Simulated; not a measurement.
# CaIr2: from a guess to a relaxed structure, part 2 of 3

Aim: relax a trial structure of CaIr2 and see where it ends.

DFT PBE, scalar-relativistic, plane waves, PAW. The steps go on from the part before.

### 3 Coarse relaxation

input.yaml reads:

```yaml
crystal:
  lattice:
    - [3.36708442, 0.0, 0.0]
    - [-1.68354221, 2.91598064, 0.0]
    - [0.0, 0.0, 4.61938728]
  atoms:
    - { symbol: Ca, position: [0.0, 0.0, 0.0] }
    - { symbol: Ir, position: [0.33333333, 0.66666667, 0.25] }
    - { symbol: Ir, position: [0.66666667, 0.33333333, 0.75] }
basis:
  ecutwfc: 420
kpoints:
  mp_grid: { grid: [6, 6, 4] }
hamiltonian:
  xc: pbe
scf:
  occupations: { method: gaussian, width: 0.1 }
  lower_state_search: "off"
output:
  forces: true
  stress: true
  eigenvalues: true
relax:
  adjacent_minimum: "off"
  f_tol: 0.04
  max_steps: 70
  cell: { stress_tol: 0.4 }
```

The run is started by

```bash
$ dft run input.yaml --threads 1 --pin off --max-ram 2560MiB --backend cpu --events-out ev --progress --plain --runs-dir out
```

What it wrote:

```text
Warning: RAYON_NUM_THREADS=1 ignored (pool sized by the plan → 1); use --threads N
Engine: dft, aarch64-unknown-linux-gnu
Pseudopotentials: kind: paw
Pseudopotential: Ca, paw, valence charge 10, recommended cutoff 420 eV (normal), Ca.paw
Pseudopotential: Ir, paw, valence charge 17, recommended cutoff 420 eV (normal), Ir.paw
Functional definition: PBE
  parameter kappa = 0.804
  parameter beta = 0.06672455060314922
  exchange = pbe_x(kappa = kappa, mu = beta*pi^2/3)
  correlation = pbe_c(beta = beta)
Crystal: 3 atoms, lattice volume = 45.355 Å³
Basis set: ecut = 420 eV, 915 PW (Γ), exchange–correlation on 48×48×64 points (8 copies of the dense FFT grid, shifted against one another)
Bands: 27, of which v1, the nominal top of the filled ones, is band 22 counted from 1 (21 counted from 0)
Symmetry: 12 space group operations
Space group: P-3m1 (ITA 164), of the structure as read, at distance tolerance 3.6e-5 Å
k-points: 24 of 144
Non-local potential: Ca, projectors of the file, l = 0: 3, l = 1: 2, l = 2: 2
Non-local potential: Ir, projectors of the file, l = 0: 3, l = 1: 2, l = 2: 2, l = 3: 1
PAW form: soft (Blöchl's): semilocal exchange-correlation on the pseudo side does not see the compensation charge
PAW one-centre angular grid: Ca, 110 points (default); XC on 64 Gauss nodes
PAW one-centre angular grid: Ir, 590 points (default); XC on 64 Gauss nodes
Initial density: superposition of atomic densities (neutral atoms: chi_scale 0, normalization atom), corrected by the library's trained network
Initial wavefunctions: pseudopotential atomic-orbital guess
Functional: x = pbe(κ = 0.804, μ = 0.2195149727645171), c = pbe(β = 0.06672455060314922)
SCF iter   1: F=—  HF=-25677.808824 eV  |F-HF|=—  |Δ(HF+E_count)|=         —  Δρ=1.87e-2  dr2=2.98e-1  ethr=1.77e-3  ⟨swp⟩=6.5  Hψ=3074  notcnv=0
preconditioner: auto → Kerker (q_TF=auto, 2.715 Å⁻¹)  [metal: Δε(μ)=0.011 eV  Ē_g=10.274 eV  σ=0.100 eV  W_gap=0.06  n_scr=20 (ndim 8)  ℏωp=28.1 eV  f_vac=0.000  D(μ)=4.40/eV (n_scr^D=54)]
SCF iter   2: F=—  HF=-25677.766199 eV  |F-HF|=—  |Δ(HF+E_count)|=   4.26e-2  Δρ=9.24e-3  dr2=7.97e-2  ethr=6.78e-4  ⟨swp⟩=2.0  Hψ=919  notcnv=0  defer=15
SCF iter   3: F=—  HF=-25677.749976 eV  |F-HF|=—  |Δ(HF+E_count)|=   1.62e-2  Δρ=2.11e-3  dr2=4.48e-3  ethr=1.81e-4  ⟨swp⟩=2.0  Hψ=900  notcnv=0  defer=15
SCF iter   4: F=—  HF=-25677.749049 eV  |F-HF|=—  |Δ(HF+E_count)|=   9.27e-4  Δρ=5.70e-4  dr2=1.53e-4  ethr=1.02e-5  ⟨swp⟩=2.0  Hψ=867  notcnv=0  defer=15
SCF iter   5: F=—  HF=-25677.749034 eV  |F-HF|=—  |Δ(HF+E_count)|=   1.50e-5  Δρ=1.26e-4  dr2=7.73e-6  ethr=3.47e-7  ⟨swp⟩=2.5  Hψ=955  notcnv=0  defer=15
SCF iter   6: F=—  HF=-25677.749017 eV  |F-HF|=—  |Δ(HF+E_count)|=   1.66e-5  Δρ=3.09e-5  dr2=4.70e-7  ethr=1.76e-8  ⟨swp⟩=2.4  Hψ=884  notcnv=0  defer=15
SCF iter   7: F=-25677.749017 eV  HF=-25677.749017 eV  |F-HF|=5.96e-9  |Δ(HF+E_count)|=   9.33e-8  Δρ=8.91e-6  dr2=3.97e-8  ethr=2.27e-10  ⟨swp⟩=7.2  Hψ=2612  notcnv=0
SCF 1 converged in 7 iterations: F = -25677.749017 eV  dr2 = 3.97e-8
relax step   1: F+E_penalty+E_count = -25677.74901750 eV  Δ(F+E_penalty+E_count) = +0.000e0 eV  max|allowed force component| = 8.299e0 eV/Å  Δτ_max = 0.0000 Å  P = +64.645 GPa  Ω = 45.355 Å³  (7 SCF iters, dr2 threshold 1.00e-7 eV, accepted)
Crystal: 3 atoms, lattice volume = 49.218 Å³
Basis set: ecut = 420 eV, 957 PW (Γ), exchange–correlation on 48×48×64 points (8 copies of the dense FFT grid, shifted against one another)
Initial density: handed on by an earlier stage of this run
Initial wavefunctions: those handed on with the density
SCF iter   1: F=—  HF=-25681.947382 eV  |F-HF|=—  |Δ(HF+E_count)|=         —  Δρ=3.63e-2  dr2=1.55e0  ethr=3.10e-3  ⟨swp⟩=5.6  Hψ=2710  notcnv=0
preconditioner: auto → Kerker (q_TF=auto, 2.678 Å⁻¹)  [metal: Δε(μ)=0.025 eV  Ē_g=9.666 eV  σ=0.100 eV  W_gap=0.14  n_scr=20 (ndim 8)  ℏωp=27.0 eV  f_vac=0.000  D(μ)=4.11/eV (n_scr^D=52)]
SCF iter   2: F=—  HF=-25681.721027 eV  |F-HF|=—  |Δ(HF+E_count)|=   2.26e-1  Δρ=1.76e-2  dr2=4.49e-1  ethr=3.10e-3  ⟨swp⟩=2.0  Hψ=920  notcnv=0  defer=17
SCF iter   3: F=—  HF=-25681.627954 eV  |F-HF|=—  |Δ(HF+E_count)|=   9.31e-2  Δρ=3.43e-3  dr2=9.55e-3  ethr=1.02e-3  ⟨swp⟩=2.0  Hψ=970  notcnv=0  defer=17
SCF iter   4: F=—  HF=-25681.625917 eV  |F-HF|=—  |Δ(HF+E_count)|=   2.04e-3  Δρ=9.39e-4  dr2=6.33e-4  ethr=2.17e-5  ⟨swp⟩=2.0  Hψ=811  notcnv=0  defer=17
SCF iter   5: F=—  HF=-25681.625863 eV  |F-HF|=—  |Δ(HF+E_count)|=   5.32e-5  Δρ=2.36e-4  dr2=3.30e-5  ethr=1.44e-6  ⟨swp⟩=2.0  Hψ=824  notcnv=0  defer=17
SCF iter   6: F=—  HF=-25681.625862 eV  |F-HF|=—  |Δ(HF+E_count)|=   1.71e-6  Δρ=6.28e-5  dr2=2.26e-6  ethr=7.50e-8  ⟨swp⟩=2.2  Hψ=867  notcnv=0  defer=17
SCF iter   7: F=-25681.625862 eV  HF=-25681.625862 eV  |F-HF|=1.09e-8  |Δ(HF+E_count)|=   4.20e-7  Δρ=1.72e-5  dr2=1.51e-7  ethr=6.82e-10  ⟨swp⟩=7.8  Hψ=2707  notcnv=0
SCF 2 converged in 7 iterations: F = -25681.625862 eV  dr2 = 1.51e-7
relax step   2: F+E_penalty+E_count = -25681.62586218 eV  Δ(F+E_penalty+E_count) = -3.877e0 eV  max|allowed force component| = 5.040e0 eV/Å  Δτ_max = 0.1948 Å  P = +28.473 GPa  Ω = 49.218 Å³  energy of the carried Pulay correction = -1.188e-3 eV  (7 SCF iters, dr2 threshold 3.00e-7 eV, accepted)
Crystal: 3 atoms, lattice volume = 50.967 Å³
Basis set: ecut = 420 eV, 981 PW (Γ), exchange–correlation on 48×48×64 points (8 copies of the dense FFT grid, shifted against one another)
iter 1 solved again at ethr=1.06e-3 eV; its pass at ethr=3.10e-3 eV (dr2=4.68e-1 eV) is discarded
SCF iter   1: F=—  HF=-25683.596122 eV  |F-HF|=—  |Δ(HF+E_count)|=         —  Δρ=2.41e-2  dr2=4.64e-1  ethr=1.06e-3  ⟨swp⟩=1.0  Hψ=3610  notcnv=0
preconditioner: auto → Kerker (q_TF=auto, 2.662 Å⁻¹)  [metal: Δε(μ)=0.028 eV  Ē_g=9.608 eV  σ=0.100 eV  W_gap=0.16  n_scr=20 (ndim 8)  ℏωp=26.5 eV  f_vac=0.000  D(μ)=3.90/eV (n_scr^D=40)]
SCF iter   2: F=—  HF=-25683.529778 eV  |F-HF|=—  |Δ(HF+E_count)|=   6.63e-2  Δρ=1.24e-2  dr2=1.38e-1  ethr=1.06e-3  ⟨swp⟩=2.0  Hψ=752  notcnv=0
SCF iter   3: F=—  HF=-25683.500687 eV  |F-HF|=—  |Δ(HF+E_count)|=   2.91e-2  Δρ=1.78e-3  dr2=2.23e-3  ethr=3.14e-4  ⟨swp⟩=2.0  Hψ=1003  notcnv=0
SCF iter   4: F=—  HF=-25683.500309 eV  |F-HF|=—  |Δ(HF+E_count)|=   3.78e-4  Δρ=5.18e-4  dr2=1.40e-4  ethr=5.06e-6  ⟨swp⟩=1.9  Hψ=823  notcnv=0
SCF iter   5: F=—  HF=-25683.500297 eV  |F-HF|=—  |Δ(HF+E_count)|=   1.18e-5  Δρ=1.06e-4  dr2=5.65e-6  ethr=3.18e-7  ⟨swp⟩=2.7  Hψ=953  notcnv=0
SCF iter   6: F=—  HF=-25683.500298 eV  |F-HF|=—  |Δ(HF+E_count)|=   6.70e-7  Δρ=2.43e-5  dr2=3.55e-7  ethr=1.28e-8  ⟨swp⟩=2.6  Hψ=955  notcnv=0
SCF iter   7: F=-25683.500298 eV  HF=-25683.500298 eV  |F-HF|=3.91e-9  |Δ(HF+E_count)|=   2.79e-8  Δρ=6.53e-6  dr2=2.95e-8  ethr=6.82e-10  ⟨swp⟩=4.7  Hψ=2125  notcnv=0
SCF 3 converged in 7 iterations: F = -25683.500298 eV  dr2 = 2.95e-8
relax step   3: F+E_penalty+E_count = -25683.50029803 eV  Δ(F+E_penalty+E_count) = -1.874e0 eV  max|allowed force component| = 2.749e0 eV/Å  Δτ_max = 0.1948 Å  P = +22.974 GPa  Ω = 50.967 Å³  energy of the carried Pulay correction = -1.695e-3 eV  (7 SCF iters, dr2 threshold 3.00e-7 eV, accepted)
[... from here on, the SCF cycles and remarks between the steps are left out ...]
relax step   4: F+E_penalty+E_count = -25684.90744185 eV  Δ(F+E_penalty+E_count) = -1.407e0 eV  max|allowed force component| = 2.014e0 eV/Å  Δτ_max = 0.1711 Å  P = +13.294 GPa  Ω = 57.163 Å³  energy of the carried Pulay correction = -3.352e-3 eV  (7 SCF iters, dr2 threshold 3.00e-7 eV, accepted)
relax step   5: F+E_penalty+E_count = -25686.50521423 eV  Δ(F+E_penalty+E_count) = -1.598e0 eV  max|allowed force component| = 2.560e0 eV/Å  Δτ_max = 0.1953 Å  P = +9.542 GPa  Ω = 62.713 Å³  energy of the carried Pulay correction = -4.678e-3 eV  (8 SCF iters, dr2 threshold 3.00e-7 eV, accepted)
relax step   6: F+E_penalty+E_count = -25686.98087171 eV  Δ(F+E_penalty+E_count) = -4.757e-1 eV  max|allowed force component| = 1.364e0 eV/Å  Δτ_max = 0.1970 Å  P = +8.269 GPa  Ω = 67.023 Å³  energy of the carried Pulay correction = -5.619e-3 eV  (8 SCF iters, dr2 threshold 3.00e-7 eV, accepted)
relax step   7: F+E_penalty+E_count = -25687.10502552 eV  Δ(F+E_penalty+E_count) = -1.242e-1 eV  max|allowed force component| = 5.158e-1 eV/Å  Δτ_max = 0.0253 Å  P = -9.396 GPa  Ω = 70.988 Å³  energy of the carried Pulay correction = -6.426e-3 eV  (6 SCF iters, dr2 threshold 3.00e-7 eV, accepted)
relax step   8: F+E_penalty+E_count = -25687.21684602 eV  Δ(F+E_penalty+E_count) = -1.118e-1 eV  max|allowed force component| = 2.091e-1 eV/Å  Δτ_max = 0.0022 Å  P = -1.878 GPa  Ω = 67.812 Å³  energy of the carried Pulay correction = -5.784e-3 eV  (6 SCF iters, dr2 threshold 3.00e-7 eV, accepted)
relax step   9: F+E_penalty+E_count = -25687.30177681 eV  Δ(F+E_penalty+E_count) = -8.493e-2 eV  max|allowed force component| = 4.648e-1 eV/Å  Δτ_max = 0.0732 Å  P = -0.632 GPa  Ω = 66.021 Å³  energy of the carried Pulay correction = -5.407e-3 eV  (7 SCF iters, dr2 threshold 3.00e-7 eV, accepted)
relax step  10: F+E_penalty+E_count = -25687.34650880 eV  Δ(F+E_penalty+E_count) = -4.473e-2 eV  max|allowed force component| = 6.745e-1 eV/Å  Δτ_max = 0.0265 Å  P = -0.829 GPa  Ω = 65.339 Å³  energy of the carried Pulay correction = -5.260e-3 eV  (6 SCF iters, dr2 threshold 3.00e-7 eV, accepted)
relax step  11: F+E_penalty+E_count = -25687.40122177 eV  Δ(F+E_penalty+E_count) = -5.471e-2 eV  max|allowed force component| = 6.805e-1 eV/Å  Δτ_max = 0.0349 Å  P = -1.314 GPa  Ω = 64.785 Å³  energy of the carried Pulay correction = -5.139e-3 eV  (6 SCF iters, dr2 threshold 3.00e-7 eV, accepted)
relax step  12: F+E_penalty+E_count = -25687.38407586 eV  Δ(F+E_penalty+E_count) = +1.715e-2 eV  max|allowed force component| = 5.569e-1 eV/Å  Δτ_max = 0.1632 Å  P = -2.232 GPa  Ω = 62.730 Å³  energy of the carried Pulay correction = -4.681e-3 eV  (6 SCF iters, dr2 threshold 3.00e-7 eV, rejected (line search))
relax step  13: F+E_penalty+E_count = -25687.45979030 eV  Δ(F+E_penalty+E_count) = -5.857e-2 eV  max|allowed force component| = 5.986e-3 eV/Å  Δτ_max = 0.0959 Å  P = +0.325 GPa  Ω = 63.628 Å³  energy of the carried Pulay correction = -4.884e-3 eV  (8 SCF iters, accepted)
relax step  14: F+E_penalty+E_count = -25687.46120801 eV  Δ(F+E_penalty+E_count) = -1.418e-3 eV  max|allowed force component| = 1.872e-3 eV/Å  Δτ_max = 0.0007 Å  P = +0.025 GPa  Ω = 64.010 Å³  energy of the carried Pulay correction = -4.969e-3 eV  (6 SCF iters, dr2 threshold 3.00e-7 eV, accepted)
relax step  15: F+E_penalty+E_count = -25687.79359471 eV  Δ(F+E_penalty+E_count) = -3.324e-1 eV  max|allowed force component| = 1.962e-3 eV/Å  Δτ_max = 0.0000 Å  P = +7.476 GPa  Ω = 64.010 Å³  stress off target by 1.06e1 GPa  SCF on the basis re-selected at this cell (its energy is not comparable with the rows above)  (7 SCF iters)
relax step  16: F+E_penalty+E_count = -25687.87492125 eV  Δ(F+E_penalty+E_count) = -8.133e-2 eV  max|allowed force component| = 7.506e-4 eV/Å  Δτ_max = 0.0002 Å  P = +1.891 GPa  Ω = 65.754 Å³  energy of the carried Pulay correction = -5.726e-4 eV  (6 SCF iters, dr2 threshold 3.00e-7 eV, accepted)
relax step  17: F+E_penalty+E_count = -25687.88086526 eV  Δ(F+E_penalty+E_count) = -5.944e-3 eV  max|allowed force component| = 5.470e-4 eV/Å  Δτ_max = 0.0000 Å  P = +0.055 GPa  Ω = 66.445 Å³  energy of the carried Pulay correction = -8.359e-4 eV  (6 SCF iters, dr2 threshold 3.00e-7 eV, accepted)
iter 1 solved again at ethr=1.47e-6 eV; its pass at ethr=3.10e-3 eV (dr2=6.46e-4 eV) is discarded
SCF iter   1: F=—  HF=-25687.881280 eV  |F-HF|=—  |Δ(HF+E_count)|=         —  Δρ=2.18e-4  dr2=1.51e-6  ethr=1.47e-6  ⟨swp⟩=2.8  Hψ=4237  notcnv=0
eigensolver tolerance schedule: the retry pair's looser diagonalisation over-reported the residual by 426.51 of it (diagonalisation noise at 0.25 of the residual, at the tolerance the schedule requests for it); recorded, not acted on — ethr = c·dr2/N_el stays at c = 1.0e-1
preconditioner: auto → Kerker (q_TF=auto, 2.547 Å⁻¹)  [metal: Δε(μ)=0.072 eV  Ē_g=9.599 eV  σ=0.100 eV  W_gap=0.36  n_scr=20 (ndim 8)  ℏωp=23.2 eV  f_vac=0.000  D(μ)=6.38/eV (n_scr^D=82)]
SCF iter   2: F=—  HF=-25687.881386 eV  |F-HF|=—  |Δ(HF+E_count)|=   1.06e-4  Δρ=1.11e-4  dr2=3.75e-7  ethr=3.44e-9  ⟨swp⟩=2.1  Hψ=1055  notcnv=0
iter 3 did not close the SCF: its close was put off for the readings that it lacked (scf_convergence_deferred on its scf_iter line)
SCF iter   3: F=-25687.881430 eV  HF=-25687.881430 eV  |F-HF|=4.56e-8  |Δ(HF+E_count)|=   4.44e-5  Δρ=4.26e-6  dr2=1.86e-9  ethr=8.53e-10  ⟨swp⟩=2.7  Hψ=1125  notcnv=0
iter 4 did not close the SCF: its close was put off for the readings that it lacked (scf_convergence_deferred on its scf_iter line)
SCF iter   4: F=-25687.881430 eV  HF=-25687.881430 eV  |F-HF|=1.49e-10  |Δ(HF+E_count)|=   4.60e-8  Δρ=7.25e-7  dr2=4.91e-10  ethr=4.24e-12  ⟨swp⟩=2.1  Hψ=1084  notcnv=0
iter 5 did not close the SCF: its close was put off for the readings that it lacked (scf_convergence_deferred on its scf_iter line)
SCF iter   5: F=-25687.881430 eV  HF=-25687.881430 eV  |F-HF|=1.46e-11  |Δ(HF+E_count)|=  7.28e-12  Δρ=1.87e-7  dr2=6.51e-11  ethr=1.12e-12  ⟨swp⟩=1.6  Hψ=705  notcnv=0
SCF iter   6: F=-25687.881430 eV  HF=-25687.881430 eV  |F-HF|=3.64e-12  |Δ(HF+E_count)|=  3.64e-12  Δρ=6.13e-8  dr2=4.09e-12  ethr=1.00e-12  ⟨swp⟩=2.0  Hψ=1558  notcnv=0
SCF 18 converged in 6 iterations: F = -25687.881430 eV  dr2 = 4.09e-12
relax step  18: F+E_penalty+E_count = -25687.88143037 eV  Δ(F+E_penalty+E_count) = -5.651e-4 eV  max|allowed force component| = 5.470e-4 eV/Å  Δτ_max = 0.0000 Å  P = +0.024 GPa  Ω = 66.445 Å³  stress off target by 2.66e-2 GPa  SCF on the basis re-selected at this cell (its energy is not comparable with the rows above)  (6 SCF iters)
basis re-selected at this cell: Δ(F+E_penalty+E_count) = -5.651e-4 eV, ΔP = -0.031 GPa vs the last step (what re-selecting the basis moved, of the pressure what is left beyond the Pulay correction that the steps carried, after the strain that the cell walked since its last selection, with what the two solves' SCF thresholds leave and, on support functions, any second-order correction that the steps lacked; it is no measure of the basis error at this ecutwfc). This SCF's stress stands 2.66e-2 GPa from its target on what of the cell is left free (relax.cell.stress_tol is 4.00e-1 GPa) and its largest allowed force component is 5.47e-4 eV/Å (relax.f_tol is 4.00e-2 eV/Å): within both
SCF converged after 6 iterations
Free energy (F): -25687.881430 eV
Harris-Foulkes:  -25687.881430 eV  (|F-HF|=3.64e-12)
Internal energy: -25687.849514 eV  (E = F + TS)
E sigma→0 (E₀):  -25687.865472 eV
Entropy (-TS):   -0.031917 eV (-10.639 meV/atom)
Fermi energy:    13.073819 eV
--- Per-component energies (eV) ---
  E_band       = -646.043864
  E_kinetic    = 1517.580062
  E_local      = -4580.710759  (includes V_loc(G=0)·N_el)
  E_nonlocal   = 212.539227
  E_hartree    = 1750.794681
  E_xc         = -670.391705
  E_vxc        = -767.487007  (∫ρ·V_xc dr)
  E_paw        = -19305.824269  (= ΣΔE_a)
  E_vpaw       = -529.554888  (= ΣTr[D̂ρ^β])
  E_aug_tail   = 0.000109  (compensation charges beyond the density's cutoff)
  E_ewald      = -4611.836862
  E_smearing   = -0.031917  (= −TS)
  E_closure    = 0.000000  (closes the sum)
  Σ components = -25687.881430   (vs F -25687.881430, Δ=0.00e0)
--- Forces (eV/Å), atoms counted from 1 ---
  atom   1  Ca     0.00000000     0.00000000     0.00000000
  atom   2  Ir    -0.00000000     0.00000000    -0.00054697
  atom   3  Ir     0.00000000    -0.00000000     0.00054697
  max |Σ_I F_I| component: 2.63e-30 eV/Å
--- Stress (GPa, compression-positive) ---
        0.026644       0.000000       0.000000
        0.000000       0.026644       0.000000
        0.000000       0.000000       0.017557
  P = ⅓ Tr σ = 0.0236 GPa (0.236 kbar)
--- Band table (eV; the first three rows and the last of 24) ---
  k-point 0: bands = ["-78.9918", "-78.8495", "-36.3247", "-36.3247", "-35.6748", "-35.5129", "-35.5129", "-35.4763", "-27.1864", "-8.2043", "-8.2043", "-8.1601", "5.8879", "9.0676", "9.8251", "9.8251", "10.2621", "10.2621", "10.3550", "10.3550", "12.3513", "12.4213", "12.4213", "15.9266", "16.3197", "16.3197", "16.6589"]
  k-point 1: bands = ["-78.9918", "-78.8495", "-36.3247", "-36.3247", "-35.6755", "-35.5128", "-35.5128", "-35.4766", "-27.1853", "-8.2036", "-8.2036", "-8.1824", "6.1948", "9.4747", "9.6523", "9.6523", "10.2508", "10.2508", "10.2911", "10.2911", "12.5309", "12.5309", "12.6272", "13.5974", "16.9756", "16.9756", "17.3337"]
  k-point 2: bands = ["-78.9918", "-78.8495", "-36.3246", "-36.3246", "-35.6762", "-35.5128", "-35.5128", "-35.4770", "-27.1841", "-8.2047", "-8.2029", "-8.2029", "6.5273", "9.5045", "9.5045", "10.1563", "10.1563", "10.3072", "10.3072", "10.8111", "11.0753", "12.6301", "12.6301", "12.9415", "17.8140", "17.8140", "17.8204"]
  k-point 23: bands = ["-78.9209", "-78.9209", "-36.4187", "-35.9235", "-35.9235", "-35.5769", "-35.5769", "-35.4114", "-27.1811", "-8.2414", "-8.2414", "-8.1850", "7.5553", "8.7117", "8.7839", "8.7839", "10.4417", "10.4417", "11.6257", "11.6257", "12.8378", "12.8378", "13.6597", "14.3113", "15.1780", "15.1780", "15.5384"]
--- Relaxed structure (16 steps of the walk, 15 accepted, 2 SCFs on fresh bases) ---
  F+E_penalty+E_count = -25687.88143037 eV   max|allowed force component| = 5.470e-4 eV/Å   (the final SCF, on the basis selected at the relaxed cell)
  cell:  # Å, volume = 66.4449 Å³
    - [4.20570820052026, 1.579725527811294e-33, 7.030503396519378e-17]
    - [-2.10285410026013, 3.6422501425550835, -3.5152516982596885e-17]
    - [9.645323352605055e-17, -2.4946934564879558e-33, 4.337631841898092]
  atoms:
    - { symbol: Ca, position: [-4.831356834374562e-34, -4.6324925626079644e-35, 2.002832405630855e-18] }
    - { symbol: Ir, position: [0.3333333333333334, 0.6666666666666667, 0.5000151836051653] }
    - { symbol: Ir, position: [0.6666666666666667, 0.33333333333333337, 0.4999848163948347] }
```

Run time: 34 s. Hardware: 1 thread of Arm Neoverse V2, shared host; peak memory 0.34 GiB.

The steps of the relaxation:

```csv
step,energy from step 1 (eV/cell),largest force component (eV/Å),pressure (GPa),volume (Å³)
1,0.0000,8.2994,64.64,45.35
2,-3.8768,5.0396,28.47,49.22
3,-5.7513,2.7494,22.97,50.97
4,-7.1584,2.0142,13.29,57.16
5,-8.7562,2.5603,9.54,62.71
6,-9.2319,1.3640,8.27,67.02
7,-9.3560,0.5158,-9.40,70.99
8,-9.4678,0.2091,-1.88,67.81
9,-9.5528,0.4648,-0.63,66.02
10,-9.5975,0.6745,-0.83,65.34
11,-9.6522,0.6805,-1.31,64.78
12,-9.6351,0.5569,-2.23,62.73
13,-9.7108,0.0060,0.32,63.63
14,-9.7122,0.0019,0.03,64.01
15,-10.0446,0.0020,7.48,64.01
16,-10.1259,0.0008,1.89,65.75
17,-10.1318,0.0005,0.05,66.44
18,-10.1324,0.0005,0.02,66.44
```

Step 1 is the start. Steps 15, 18 each repeat the geometry before them on a plane-wave basis chosen anew, so the energy can jump there without any move. Step 12 was tried and not accepted.

|  | before | after | change |
| --- | --- | --- | --- |
| a (Å) | 3.367 | 4.206 | +24.9 % |
| b (Å) | 3.367 | 4.206 | +24.9 % |
| c (Å) | 4.619 | 4.338 | -6.1 % |
| volume (Å³/atom) | 15.12 | 22.15 | +46.5 % |
| shortest distance (Å) | 2.261 | 2.428 | +7.4 % |
| space group (0.01 Å) | P-3m1 | P6/mmm | changed |

### 4 Spin check on a coarse mesh

input.yaml reads:

```yaml
crystal:
  lattice:
    - [4.2057082005, 0.0, 0.0]
    - [-2.1028541003, 3.6422501426, 0.0]
    - [0.0, 0.0, 4.3376318419]
  atoms:
    - { symbol: Ca, position: [0.0, 0.0, 0.0] }
    - { symbol: Ir, position: [0.3333333333, 0.6666666667, 0.5], spin: 1.0 }
    - { symbol: Ir, position: [0.6666666667, 0.3333333333, 0.5], spin: 1.0 }
basis:
  ecutwfc: 420
kpoints:
  mp_grid: { grid: [6, 6, 4] }
hamiltonian:
  xc: pbe
scf:
  occupations: { method: gaussian, width: 0.1 }
  lower_state_search: "off"
output:
  forces: true
  stress: true
  eigenvalues: true
  populations: true
magnetization:
  spin_polarized: true
```

The run is started by

```bash
$ dft run input.yaml --threads 1 --pin off --max-ram 2560MiB --backend cpu --events-out ev --progress --plain --runs-dir out
```

What it wrote, shortened:

```text
[...]
SCF converged after 19 iterations
Magnetization: 0.1685 μB (22.0843 up, 21.9157 down)
Absolute magnetization: 0.1714 μB (∫|ρ↑−ρ↓|, with the PAW one-centre terms)
Spin contamination: 0.0002 ħ² per cell (⟨S²⟩ above its minimum at these occupations)
Per-site moments (μB) at R_I (Å): [(0.0026443434546355965, 1.342987262264998), (0.0657996058224785, 1.0016187892064115), (0.06579960582247851, 1.0016187892064115)]
[...]
--- Stress (GPa, compression-positive) ---
        0.030769       0.000000      -0.000000
        0.000000       0.030769      -0.000000
       -0.000000      -0.000000       0.035282
  P = ⅓ Tr σ = 0.0323 GPa (0.323 kbar)
--- Band table (eV; the first three rows and the last of 42) ---
[...]
--- Löwdin populations: 3 sites ---
  site symbol       q [e]    m [muB]
     0     Ca      8.7481    -0.0003
     1     Ir     17.2969     0.0834
     2     Ir     17.2969     0.0834
  spilling = 0.014958 (of n_electrons = 44.000000)
```

Wall time 8.2 s (1 thread of Arm Neoverse V2, shared host); peak memory 0.34 GiB.

Per atom:

```csv
atom,moment in the atom's sphere (μB),Löwdin electrons
Ca1,0.00,8.75
Ir2,0.07,17.30
Ir3,0.07,17.30
```

The Löwdin counts miss 0.66 of the 44 electrons, which the atomic orbitals do not span, so they are no charges.

The same cell is solved with trial moments on Ir. The largest site moment that stays is 0.07 μB and the cell's total 0.17 μB. The workflow keeps spin only above 0.25 μB on a site, so the next run goes without spin.

(Part 2 of 3 ends here.)
